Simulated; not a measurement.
# Monolayer of MoS2, 48 atoms

What do PBEsol, HSE06 and r²SCAN give for the perfect crystal in this cell, and at what cost?

Method: density functional theory, PAW datasets, plane waves.

### 1 The system as built

48 atoms (16 Mo, 32 S); a = 12.562 Å, b = 12.562 Å, c = 18.000 Å, α = 90.00°, β = 90.00°, γ = 120.00°.

Steps to follow: (2) PBEsol single point at the Γ point alone, on 7 threads of Arm Neoverse-V2; (3) HSE06 single point at the Γ point alone, on 7 threads of Arm Neoverse-V2; (4) r²SCAN single point at the Γ point alone, on 7 threads of Arm Neoverse-V2.

### 2 PBEsol on the given atoms

in.yaml

```yaml
crystal:
  lattice:
    - [12.562192, 0.000000, 0.000000]
    - [-6.281096, 10.879177, 0.000000]
    - [0.000000, 0.000000, 18.000000]
  atoms:
    - { symbol: Mo, position: [0.083333, 0.166667, 0.500000] }
    - { symbol: Mo, position: [0.083333, 0.416667, 0.500000] }
    - { symbol: Mo, position: [0.083333, 0.666667, 0.500000] }
    - { symbol: Mo, position: [0.083333, 0.916667, 0.500000] }
    - { symbol: Mo, position: [0.333333, 0.166667, 0.500000] }
    - { symbol: Mo, position: [0.333333, 0.416667, 0.500000] }
    - { symbol: Mo, position: [0.333333, 0.666667, 0.500000] }
    - { symbol: Mo, position: [0.333333, 0.916667, 0.500000] }
    - { symbol: Mo, position: [0.583333, 0.166667, 0.500000] }
    - { symbol: Mo, position: [0.583333, 0.416667, 0.500000] }
    - { symbol: Mo, position: [0.583333, 0.666667, 0.500000] }
    - { symbol: Mo, position: [0.583333, 0.916667, 0.500000] }
    - { symbol: Mo, position: [0.833333, 0.166667, 0.500000] }
    - { symbol: Mo, position: [0.833333, 0.416667, 0.500000] }
    - { symbol: Mo, position: [0.833333, 0.666667, 0.500000] }
    - { symbol: Mo, position: [0.833333, 0.916667, 0.500000] }
    - { symbol: S, position: [0.166667, 0.083333, 0.586577] }
    - { symbol: S, position: [0.166667, 0.333333, 0.586577] }
    - { symbol: S, position: [0.166667, 0.583333, 0.586577] }
    - { symbol: S, position: [0.166667, 0.833333, 0.586577] }
    - { symbol: S, position: [0.416667, 0.083333, 0.586577] }
    - { symbol: S, position: [0.416667, 0.333333, 0.586577] }
    - { symbol: S, position: [0.416667, 0.583333, 0.586577] }
    - { symbol: S, position: [0.416667, 0.833333, 0.586577] }
    - { symbol: S, position: [0.666667, 0.083333, 0.586577] }
    - { symbol: S, position: [0.666667, 0.333333, 0.586577] }
    - { symbol: S, position: [0.666667, 0.583333, 0.586577] }
    - { symbol: S, position: [0.666667, 0.833333, 0.586577] }
    - { symbol: S, position: [0.916667, 0.083333, 0.586577] }
    - { symbol: S, position: [0.916667, 0.333333, 0.586577] }
    - { symbol: S, position: [0.916667, 0.583333, 0.586577] }
    - { symbol: S, position: [0.916667, 0.833333, 0.586577] }
    - { symbol: S, position: [0.166667, 0.083333, 0.413423] }
    - { symbol: S, position: [0.166667, 0.333333, 0.413423] }
    - { symbol: S, position: [0.166667, 0.583333, 0.413423] }
    - { symbol: S, position: [0.166667, 0.833333, 0.413423] }
    - { symbol: S, position: [0.416667, 0.083333, 0.413423] }
    - { symbol: S, position: [0.416667, 0.333333, 0.413423] }
    - { symbol: S, position: [0.416667, 0.583333, 0.413423] }
    - { symbol: S, position: [0.416667, 0.833333, 0.413423] }
    - { symbol: S, position: [0.666667, 0.083333, 0.413423] }
    - { symbol: S, position: [0.666667, 0.333333, 0.413423] }
    - { symbol: S, position: [0.666667, 0.583333, 0.413423] }
    - { symbol: S, position: [0.666667, 0.833333, 0.413423] }
    - { symbol: S, position: [0.916667, 0.083333, 0.413423] }
    - { symbol: S, position: [0.916667, 0.333333, 0.413423] }
    - { symbol: S, position: [0.916667, 0.583333, 0.413423] }
    - { symbol: S, position: [0.916667, 0.833333, 0.413423] }
kpoints:
  mp_grid: { grid: [1, 1, 1] }
hamiltonian:
  xc: pbesol
scf:
  occupations: { method: fermi_dirac, width: 0.01 }
output:
  forces: true
  eigenvalues: true
  stress: true
  populations: true
  eigenstates: { kpoints: [[0, 0, 0]], e_range: [-6.0, 6.0], localisation: true }
```

Run with:

```console
$ dft run in.yaml --threads 7 --pin off --max-ram 26600MiB --runs-dir r --events-out ev --progress --plain
```

The log of this run was not kept. Its report gave:

| item | value |
| --- | --- |
| plane waves | 48013 |
| k points | 1 |
| bands | 256 |
| electrons | 416 |
| SCF iterations | 8 |
| free energy (eV) | -106723.2518 |
| E at zero smearing (eV) | -106723.2518 |
| Fermi energy (eV) | 0.718 |
| largest force (eV/Å) | 0.042 on atom 17 |
| pressure (GPa) | -0.13 |

It took 24 s on 7 threads of Arm Neoverse-V2, shared host; peak memory 3.6 GiB.

Top filled level -0.413 eV, lowest empty level 1.867 eV: 2.28 eV apart at the Γ point alone.

Frontier states and how far they spread:

```
level (eV)  spin  filling  atoms sharing it  main element  its share  largest atom
      0.00  both     2.00              37.6            Mo       0.58             –
      2.28  both     0.00              32.2            Mo       0.51             –
      2.28  both     0.00              32.5            Mo       0.51             –
      2.28  both     0.00              33.0            Mo       0.51             –
      2.28  both     0.00              33.6            Mo       0.51             –
      2.28  both     0.00              33.6            Mo       0.51             –
      2.28  both     0.00              34.3            Mo       0.51             –
      2.35  both     0.00              22.7            Mo       0.67             –
```

Planar mean of the electrostatic potential energy along c, from the vacuum level:

z (Å), v (eV) and a bar:
```
     0.00       0.00 ##############################
     0.29       0.00 ##############################
     0.58       0.00 ##############################
     0.86       0.00 ##############################
     1.15       0.00 ##############################
     1.58       0.00 ##############################
     1.87       0.00 ##############################
     2.16       0.00 ##############################
     2.45       0.00 ##############################
     2.74       0.00 ##############################
     3.02       0.00 ##############################
     3.31       0.00 ##############################
     3.60       0.00 ##############################
     3.89       0.00 ##############################
     4.18       0.00 ##############################
     4.61      -0.01 ##############################
     4.90      -0.02 ##############################
     5.18      -0.04 ##############################
     5.47      -0.10 ##############################
     5.76      -0.25 ##############################
     6.05      -0.63 #############################
     6.34      -1.59 ############################
     6.62      -4.04 #########################
     6.91      -9.10 ###################
     7.20     -12.83 ##############
     7.63     -14.01 #############
     7.92     -12.97 ##############
     8.21     -12.71 ##############
     8.50     -17.71 ########
     8.78     -23.24 ##
     9.07     -24.59 
     9.36     -20.79 #####
     9.65     -14.70 ############
     9.94     -12.31 ###############
    10.22     -13.70 #############
    10.66     -13.61 #############
    10.94     -11.38 ################
    11.23      -6.38 ######################
    11.52      -2.51 ###########################
    11.81      -1.00 #############################
    12.10      -0.40 ##############################
    12.38      -0.16 ##############################
    12.67      -0.06 ##############################
    12.96      -0.03 ##############################
    13.25      -0.01 ##############################
    13.68       0.00 ##############################
    13.97       0.00 ##############################
    14.26       0.00 ##############################
    14.54       0.00 ##############################
    14.83       0.00 ##############################
    15.12       0.00 ##############################
    15.41       0.00 ##############################
    15.70       0.00 ##############################
    15.98       0.00 ##############################
    16.27       0.00 ##############################
    16.70       0.00 ##############################
    16.99       0.00 ##############################
    17.28       0.00 ##############################
    17.57       0.00 ##############################
    17.86       0.00 ##############################
```

The top filled level lies 6.01 eV and the lowest empty level 3.73 eV below the vacuum level.

### 3 Single point with HSE06

in.yaml: that of step 2 with these lines changed.

```diff
@@ -57,3 +57,3 @@
 hamiltonian:
-  xc: pbesol
+  xc: hse06
 scf:
@@ -63,3 +63,2 @@
   eigenvalues: true
-  stress: true
   populations: true
```

Run with:

```console
$ dft run in.yaml --threads 7 --pin off --max-ram 26600MiB --runs-dir r --events-out ev --progress --plain
```

The log of this run was not kept. Its report gave:

| item | value |
| --- | --- |
| plane waves | 48013 |
| k points | 1 |
| bands | 256 |
| electrons | 416 |
| SCF iterations | 20 |
| outer exchange loops | 2 |
| free energy (eV) | -108254.2755 |
| E at zero smearing (eV) | -108254.2755 |
| Fermi energy (eV) | 0.650 |
| largest force (eV/Å) | 0.211 on atom 17 |

It took 9.1 min on 7 threads of Arm Neoverse-V2, shared host; peak memory 11 GiB.

At the Γ point alone the filled levels end at -0.815 eV and the empty ones begin at 2.137 eV, a spacing of 2.95 eV.

The states next to the gap (eigenstates.tsv), from the top filled level:

```csv
level (eV),spin,filling,atoms sharing it,main element,its share,largest atom
0.00,both,2.00,37.2,Mo,0.59,–
2.95,both,0.00,22.6,Mo,0.67,Mo14 (0.10)
2.95,both,0.00,23.1,Mo,0.67,Mo6 (0.12)
2.95,both,0.00,23.6,Mo,0.67,–
2.95,both,0.00,24.7,Mo,0.67,–
2.95,both,0.00,27.2,Mo,0.67,–
2.95,both,0.00,29.0,Mo,0.67,–
2.96,both,0.00,37.3,Mo,0.51,–
```

The top filled level lies 6.44 eV and the lowest empty level 3.49 eV below the vacuum level.

### 4 r²SCAN on the same atoms

in.yaml: that of step 3 with these lines changed.

```diff
@@ -57,3 +57,3 @@
 hamiltonian:
-  xc: hse06
+  xc: r2scan
 scf:
```

Run with:

```console
$ dft run in.yaml --threads 7 --pin off --max-ram 26600MiB --runs-dir r --events-out ev --progress --plain
```

Only the run's report was kept, not its log:

| item | value |
| --- | --- |
| plane waves | 62369 |
| k points | 1 |
| bands | 256 |
| electrons | 416 |
| SCF iterations | 8 |
| free energy (eV) | -108514.5520 |
| E at zero smearing (eV) | -108514.5520 |
| Fermi energy (eV) | 0.677 |
| largest force (eV/Å) | 0.122 on atom 17 |

Run time: 56 s. Hardware: 7 threads of Arm Neoverse-V2, shared host; peak memory 7.3 GiB.

Spacing of the frontier levels at the Γ point alone: 2.43 eV (-0.527 to 1.899 eV).

The states next to the gap (eigenstates.tsv), from the top filled level:

```
level (eV)  spin  filling  atoms sharing it  main element  its share  largest atom
      0.00  both     2.00              36.9            Mo       0.59             –
      2.43  both     0.00              32.0            Mo       0.53             –
      2.43  both     0.00              32.3            Mo       0.53             –
      2.43  both     0.00              32.6            Mo       0.53             –
      2.43  both     0.00              32.7            Mo       0.53             –
      2.43  both     0.00              34.1            Mo       0.53             –
      2.43  both     0.00              35.9            Mo       0.53             –
      2.46  both     0.00              22.0            Mo       0.68    Mo3 (0.11)
```

The top filled level lies 6.17 eV and the lowest empty level 3.74 eV below the vacuum level.

### 5 What came out

```
 level                     time  top filled to lowest empty (eV)  top filled below vacuum (eV)  energy (eV/atom)  pressure (GPa)
PBEsol     24 s (7 CPU threads)                             2.28                          6.01        -2223.4011           -0.13
 HSE06  9.1 min (7 CPU threads)                             2.95                          6.44        -2255.2974               -
r²SCAN     56 s (7 CPU threads)                             2.43                          6.17        -2260.7198               -
```

At the same k points, PBEsol gives a spacing 0.67 eV smaller and r²SCAN gives a spacing 0.53 eV smaller than the 2.95 eV of HSE06. Exact exchange costs time: HSE06 ran about 22 times as long as PBEsol on the same kind of device. No spin–orbit coupling is included; with elements this heavy it would shift the edges. With one k point the spacing samples only the states that fold onto it, so it can exceed the gap over the zone.
